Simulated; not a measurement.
# CH6GaN (built from SMILES [CH3][GaH][NH2]): search for a transition state

Aim: find the saddle point of a 1,2-elimination that is to form C2–H4 and break Ga1–C2, N3–H4, prove it by its vibrations, and relax downhill on both sides to see what it joins.

The runs use an electronic-structure code, Gaussian basis; PBE0-D4, def2-SVP first, then def2-TZVP.

114 further runs of the same task are left out: 114 set aside as unsound or not needed.

## 1. The starting structure

The guess: 9 atoms, charge 0, spin multiplicity 1.

Atoms are counted from 1 here; the program's logs count them from 0.

Bond lengths: Ga1–C2 2.326 Å, Ga1–N3 1.758 Å, Ga1–H4 1.883 Å, Ga1–H5 1.598 Å, C2–H6 1.092 Å, C2–H7 1.097 Å, C2–H8 1.092 Å, N3–H9 1.015 Å. Angles: C2–Ga1–N3 82.1°, C2–Ga1–H4 37.7°, C2–Ga1–H5 118.7°, N3–Ga1–H4 44.4°, N3–Ga1–H5 159.2°, H4–Ga1–H5 156.3°, Ga1–C2–H6 123.7°, Ga1–C2–H7 87.9°, Ga1–C2–H8 120.2°, H6–C2–H7 105.1°, H6–C2–H8 108.8°, H7–C2–H8 105.4°, Ga1–N3–H9 141.0°.

Coordinates:

```xyz
9
charge 0, multiplicity 1
Ga   -1.2752   -0.0114   -0.2213
C     0.9314    0.6934   -0.0094
N    -0.5797   -1.5450    0.2840
H     0.4476   -0.6222    0.2310
H    -2.3780    1.0496   -0.6829
H     1.7328    0.3889   -0.6862
H     0.6091    1.6771   -0.3728
H     1.3568    0.8753    0.9801
H    -0.8447   -2.5056    0.4774
```

Distances that are to change: C2–H4 1.42 Å, Ga1–C2 2.33 Å, N3–H4 1.38 Å.

## 2. Constrained relaxation of the guess

hold/in.yaml

```yaml
crystal:
  periodic: [false, false, false]
  atoms:
    - {symbol: Ga, position_ang: [-1.275200, -0.011400, -0.221300]}
    - {symbol: C, position_ang: [0.931400, 0.693400, -0.009400]}
    - {symbol: N, position_ang: [-0.579700, -1.545000, 0.284000]}
    - {symbol: H, position_ang: [0.447600, -0.622200, 0.231000]}
    - {symbol: H, position_ang: [-2.378000, 1.049600, -0.682900]}
    - {symbol: H, position_ang: [1.732800, 0.388900, -0.686200]}
    - {symbol: H, position_ang: [0.609100, 1.677100, -0.372800]}
    - {symbol: H, position_ang: [1.356800, 0.875300, 0.980100]}
    - {symbol: H, position_ang: [-0.844700, -2.505600, 0.477400]}
basis:
  gaussian: {orbitals: def2-SVP}
hamiltonian: {xc: pbe0, dispersion: d4}
relax: {f_tol: 0.04, max_steps: 150, escape_saddle: false, constraints: [{distance: [1, 3]}, {distance: [0, 1]}, {distance: [2, 3]}]}
```

Run with:

```sh
> dft run in.yaml --threads 4 --pin off --events-out ev --progress --plain --max-ram 9574MiB
```

Further steps of the session: Force constants to start from; Saddle search in the small basis; Saddle search in triple zeta; Checking the order of the point; Relaxing after a step of 0.30 Å one way along the mode; Relaxing after a step of 0.30 Å the other way along the mode.

Q: Predict the outcome of this session. Wanted: imaginary mode; barrier from the start side; barrier from the end side; energy of the step; pairs that change; zero-point energy at the saddle.

**Answer**, as computed:

| quantity | value |
| --- | --- |
| imaginary mode | 1561i cm⁻¹ |
| barrier from the start side | 75.2 kcal/mol |
| barrier from the end side | 22.9 kcal/mol |
| energy of the step | +52.3 kcal/mol |
| pairs that change | C2–H4 formed, Ga1–C2 broken, N3–H4 broken |
| zero-point energy at the saddle | 1.680 eV |

**Reading.** One imaginary mode, 1561i cm⁻¹, makes this a first-order saddle. Going downhill both ways gives the intended start and end. At PBE0-D4/def2-TZVP the electronic barrier is 75.2 kcal/mol, about 127 kT at 298 K, and the step runs 52.3 kcal/mol uphill. With so stiff a mode tunnelling counts: Wigner's rough correction is a factor of 3.4 at 298 K. These are plain relaxations, not an intrinsic reaction coordinate. The ends are the nearest minima, not always the lowest complexes.

Run times: 122 of the runs behind this (inputs of 4 to 9 atoms) took 0.1 to 49 s of wall time each (median 1.3 s), on 4 threads of Arm Neoverse V2. Among them: PBE0-D4/def2-SVP (5 runs, 9 atoms), 0.65 to 33 s each; PBE0-D4/def2-TZVP relaxation (2 runs, 4 to 5 atoms), 0.6 to 3.1 s each; PBE0-D4/def2-TZVP (2 runs, 9 atoms), 18 to 19 s each; PBE0-D4/def2-TZVP vibrational analysis (5 runs, 4 to 9 atoms), 1.9 to 49 s each. The times give a sense of scale, and aren't a controlled comparison. The hosts were shared, and the program was a development build.
